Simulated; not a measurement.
**KCl (NiAs type): Wannier inputs, tried as typed**

Aim: run 2 Wannier inputs for KCl (NiAs type) as typed, and read from each log whether it ends well.

Computed with an electronic-structure code (plane waves, PAW; the settings change from run to run, as each input shows, unless a step's input says otherwise).

## (1) The starting structure

The structure is hexagonal, space group P6_3/mmc (No. 194). The conventional cell has a = 4.340 Å, b = 4.340 Å, c = 7.636 Å, α = 90.00°, β = 90.00°, γ = 120.00°. K (site symmetry -3m) is surrounded by 6 Cl at 3.15 Å. Around Cl (site symmetry -6m2) lie 6 K at 3.15 Å.

As a file:

```cif
data_structure
_symmetry_space_group_name_H-M 'P 1'
_symmetry_Int_Tables_number 1
_cell_length_a 4.3401
_cell_length_b 4.3401
_cell_length_c 7.6360
_cell_angle_alpha 90.000
_cell_angle_beta 90.000
_cell_angle_gamma 120.000
_cell_volume 124.56
loop_
_atom_site_label
_atom_site_type_symbol
_atom_site_fract_x
_atom_site_fract_y
_atom_site_fract_z
_atom_site_occupancy
K1 K 0.00000 0.00000 0.00000 1
K2 K 0.00000 0.00000 0.50000 1
Cl1 Cl 0.33333 0.66667 0.25000 1
Cl2 Cl 0.66667 0.33333 0.75000 1
```

The cell was relaxed beforehand with r2SCAN; those runs aren't shown.

## (2) Input 1

Input file input.yaml:

```yaml
crystal:
  lattice:
    - [4.3400788661, 0.0, 0.0]
    - [-2.1700394331, 3.7586185525, 0.0]
    - [0.0, 0.0, 7.6359739997]
  atoms:
    - { symbol: K, position: [0.0, 0.0, 0.0] }
    - { symbol: K, position: [0.0, 0.0, 0.5] }
    - { symbol: Cl, position: [0.3333333333, 0.6666666667, 0.25] }
    - { symbol: Cl, position: [0.6666666667, 0.3333333333, 0.75] }
kpoints:
  mp_grid: { grid: [6, 6, 4] }
  band_path:
    path:
      - [[0.0, 0.0, 0.0], [0.5, -3.69931610213e-17, 5.447512127198e-19], [0.3333333333333, 0.3333333333333, 1.089502425431e-18], [0.0, 0.0, 0.0], [9.163831895027e-47, -2.079573305419e-35, 0.5], [0.5, -3.686096362497e-17, 0.5], [0.3333333333333, 0.3333333333333, 0.5], [9.163831895027e-47, -2.079573305419e-35, 0.5]]
      - [[0.5, -3.686096362497e-17, 0.5], [0.5, -3.69931610213e-17, 5.447512127198e-19]]
      - [[0.3333333333333, 0.3333333333333, 0.5], [0.3333333333333, 0.3333333333333, 1.089502425431e-18]]
    npoints: 10
hamiltonian:
  xc: pbe
scf:
  occupations: { method: fixed }
  n_extra_bands: 6
output:
  forces: false
  stress: false
  eigenvalues: true
  wannier:
    kmesh: [6, 6, 2]
    projections: []
    minimise: true
    write_hr: true
    conv_tol: 1.0e-08
    max_iter: 1000
```

Run with:

```sh
dft run input.yaml --threads 4 --pin off --max-ram 3686MiB --backend cpu --events-out ev --progress --plain --runs-dir out
```

Log:

```text
Error: invalid value for `output.wannier.projections`: must list at least one trial orbital
```

Run time: 0.05 s. Hardware: 4 threads of Arm Neoverse V1, shared host; peak memory 0.083 GiB.

What is wrong: The program refused the input. No trial orbital is listed. Fix: list the trial orbitals.

## (3) Input 2

input.yaml: that of step 2 with these lines changed.

```diff
@@ -29,3 +29,3 @@
     kmesh: [6, 6, 2]
-    projections: []
+    projections: [{ species: Cl, l: p, shell: 3 }]
     minimise: true
@@ -34 +34,2 @@
     max_iter: 1000
+    disentanglement: { window: [-9.72, 19.41], frozen_window: [-1.75, 8.98] }
```

Run with:

```sh
dft run input.yaml --threads 4 --pin off --max-ram 3686MiB --backend cpu --events-out ev --progress --plain --runs-dir out
```

Log:

```text
Warning: RAYON_NUM_THREADS=4 ignored (pool sized by the plan → 4); use --threads N
scf.n_extra_bands = 6 over 16 filled bands (N_el = 32.0): the run solves 22 bands
Engine: dft, aarch64-unknown-linux-gnu
Pseudopotentials: kind: paw
Pseudopotential: K, paw, valence charge 9, recommended cutoff 420 eV (normal), K.paw
Pseudopotential: Cl, paw, valence charge 7, recommended cutoff 420 eV (normal), Cl.paw
Functional definition: PBE
  parameter kappa = 0.804
  parameter beta = 0.06672455060314922
  exchange = pbe_x(kappa = kappa, mu = beta*pi^2/3)
  correlation = pbe_c(beta = beta)
Crystal: 4 atoms, lattice volume = 124.563 Å³
Basis set: ecut = 420 eV, 2443 PW (Γ)
Bands: 22, of which v1, the nominal top of the filled ones, is band 16 counted from 1 (15 counted from 0)
Symmetry: 24 space group operations
Space group: P63/mmc (ITA 194), of the structure as read, at distance tolerance 5.0e-5 Å
k-points: 21 of 144
Non-local potential: K, projectors of the file, l = 0: 3, l = 1: 2, l = 2: 2
Non-local potential: Cl, projectors of the file, l = 0: 2, l = 1: 2, l = 2: 2
PAW form: soft (Blöchl's): semilocal exchange-correlation on the pseudo side does not see the compensation charge
PAW one-centre angular grid: K, 110 points (default); XC on 64 Gauss nodes
PAW one-centre angular grid: Cl, 110 points (default); XC on 64 Gauss nodes
Initial density: superposition of atomic densities (neutral atoms: chi_scale 0, normalization atom), corrected by the library's trained network
Initial wavefunctions: pseudopotential atomic-orbital guess
Functional: x = pbe(κ = 0.804, μ = 0.2195149727645171), c = pbe(β = 0.06672455060314922)
SCF iter   1: F=—  HF=-5242.326542 eV  |F-HF|=—  |Δ(HF+E_count)|=         —  Δρ=2.27e-4  dr2=6.53e-5  ethr=1.77e-3  ⟨swp⟩=4.6  Hψ=1913  notcnv=0  defer=69
preconditioner: auto → Resta (q_TF=auto, 2.175 Å⁻¹)  ε∞=2.4  [insulator: Δε(μ)=5.122 eV  Ē_g=14.745 eV  n_scr=22 (ndim 8)  ℏωp=17.6 eV  f_vac=0.094  ε∞_Penn≈2.4]
SCF iter   2: F=—  HF=-5242.325317 eV  |F-HF|=—  |Δ(HF+E_count)|=   1.22e-3  Δρ=1.69e-4  dr2=5.31e-5  ethr=2.04e-7  ⟨swp⟩=3.1  Hψ=1208  notcnv=0  defer=84
SCF iter   3: F=—  HF=-5242.325331 eV  |F-HF|=—  |Δ(HF+E_count)|=   1.41e-5  Δρ=6.04e-5  dr2=2.86e-6  ethr=1.66e-7  ⟨swp⟩=2.0  Hψ=760  notcnv=0  defer=84
SCF iter   4: F=—  HF=-5242.325337 eV  |F-HF|=—  |Δ(HF+E_count)|=   5.84e-6  Δρ=3.29e-5  dr2=1.03e-6  ethr=8.93e-9  ⟨swp⟩=2.2  Hψ=665  notcnv=0  defer=84
SCF iter   5: F=—  HF=-5242.325338 eV  |F-HF|=—  |Δ(HF+E_count)|=   6.93e-7  Δρ=1.61e-5  dr2=3.29e-7  ethr=3.23e-9  ⟨swp⟩=2.5  Hψ=652  notcnv=0  defer=84
SCF iter   6: F=-5242.325338 eV  HF=-5242.325338 eV  |F-HF|=1.79e-8  |Δ(HF+E_count)|=   8.63e-8  Δρ=4.48e-6  dr2=2.46e-8  ethr=3.13e-10  ⟨swp⟩=8.2  Hψ=2362  notcnv=0
SCF 1 converged in 6 iterations: F = -5242.325338 eV  dr2 = 2.46e-8
NSCF: frozen V_eff on 93 k-points
NSCF: frozen V_eff on 18 k-points
the Wannier pass solved 18 of the 72 points of its mesh, and has the states at the others by symmetry: states obtained by the crystal's operations at points that were solved too leave a residual of 2.19e-13 eV (read by the count's bands and the next), within 8.33e-6 eV
NSCF: frozen V_eff on 18 k-points
the Wannier pass solved 18 of the 72 points of its mesh, and has the states at the others by symmetry: states obtained by the crystal's operations at points that were solved too leave a residual of 2.79e-13 eV (read by the count's bands and the next), within 8.33e-6 eV
NSCF: frozen V_eff on 18 k-points
the Wannier pass solved 18 of the 72 points of its mesh, and has the states at the others by symmetry: states obtained by the crystal's operations at points that were solved too leave a residual of 1.93e-13 eV (read by the count's bands and the next), within 8.33e-6 eV
NSCF: frozen V_eff on 18 k-points
the Wannier pass solved 18 of the 72 points of its mesh, and has the states at the others by symmetry: states obtained by the crystal's operations at points that were solved too leave a residual of 5.65e-13 eV (read by the count's bands and the next), within 8.33e-6 eV
SCF converged after 6 iterations
Free energy (F): -5242.325338 eV
Harris-Foulkes:  -5242.325338 eV  (|F-HF|=1.79e-8)
Internal energy: -5242.325338 eV  (E = F + TS)
E sigma→0 (E₀):  -5242.325338 eV
Fermi energy:    0.926558 eV
--- Per-component energies (eV) ---
  E_band       = -264.228492
  E_kinetic    = 832.575444
  E_local      = -1682.784836  (includes V_loc(G=0)·N_el)
  E_nonlocal   = 82.129307
  E_hartree    = 565.840495
  E_xc         = -486.518108
  E_vxc        = -576.278821  (∫ρ·V_xc dr)
  E_paw        = -2882.367287  (= ΣΔE_a)
  E_vpaw       = -51.550257  (= ΣTr[D̂ρ^β])
  E_aug_tail   = 0.000172  (compensation charges beyond the density's cutoff)
  E_ewald      = -1671.200525
  E_smearing   = -0.000000  (= −TS)
  E_closure    = 0.000000  (closes the sum)
  Σ components = -5242.325338   (vs F -5242.325338, Δ=0.00e0)
--- Band table (eV; the first three rows and the last of 21) ---
  k-point 0: bands = ["-26.4356", "-26.4144", "-11.5004", "-11.2466", "-9.8975", "-9.8975", "-9.8613", "-9.8613", "-9.8363", "-9.6731", "-0.2000", "0.6581", "0.6581", "0.7745", "0.9266", "0.9266", "6.0532", "8.2617", "8.4877", "9.5175", "9.5471", "9.5471"]
  k-point 1: bands = ["-26.4325", "-26.4175", "-11.4653", "-11.2862", "-9.8922", "-9.8922", "-9.8667", "-9.8667", "-9.8108", "-9.6958", "-0.0802", "0.6010", "0.6955", "0.6955", "0.8852", "0.8852", "6.4033", "8.1308", "8.4497", "9.3119", "9.6995", "9.6995"]
  k-point 2: bands = ["-26.4250", "-26.4250", "-11.3780", "-11.3780", "-9.8795", "-9.8795", "-9.8795", "-9.8795", "-9.7520", "-9.7520", "0.2349", "0.2349", "0.7884", "0.7884", "0.7884", "0.7884", "7.2503", "7.2503", "8.8917", "8.8917", "10.0303", "10.0303"]
  k-point 20: bands = ["-26.4149", "-26.4149", "-11.2886", "-11.2886", "-9.9823", "-9.9823", "-9.9497", "-9.9497", "-9.7685", "-9.7685", "0.2325", "0.2325", "0.3518", "0.3518", "0.4726", "0.4726", "8.9999", "8.9999", "9.2691", "9.2691", "10.2104", "10.2104"]
WARN: one of the run's output files is refused, and neither it nor the files that depend on it are written in full: <dir> frozen window holds 9 > num_wann = 6 bands at ik = 0 (ik counts from 0, the k-points of the .win, .mmn and .eig files from 1)
Error: frozen window holds 9 > num_wann = 6 bands at ik = 0 (ik counts from 0, the k-points of the .win, .mmn and .eig files from 1)
```

Wall time 10 s (4 threads of Arm Neoverse V1, shared host); peak memory 0.52 GiB.

Diagnosis: It ended in an error. The frozen window holds more states than there are functions. To mend it, project on all shells that make up the frozen bands, or narrow the frozen window.

## (4) How the runs ended

| input | settings | ended | fault | time |
| --- | --- | --- | --- | --- |
| 1 | PBE, 0 functions, 6×6×2 | refused | no trial orbital is listed | 0.05 s |
| 2 | PBE, 6 functions, 6×6×2, window -9.72 to 19.41 eV, frozen -1.75 to 8.98 eV | stopped by an error | the frozen window holds more states than there are functions | 10 s |

**Reading.** 1 refused, 1 stopped by an error. No run passed without a fault or warning, so no result is quoted.
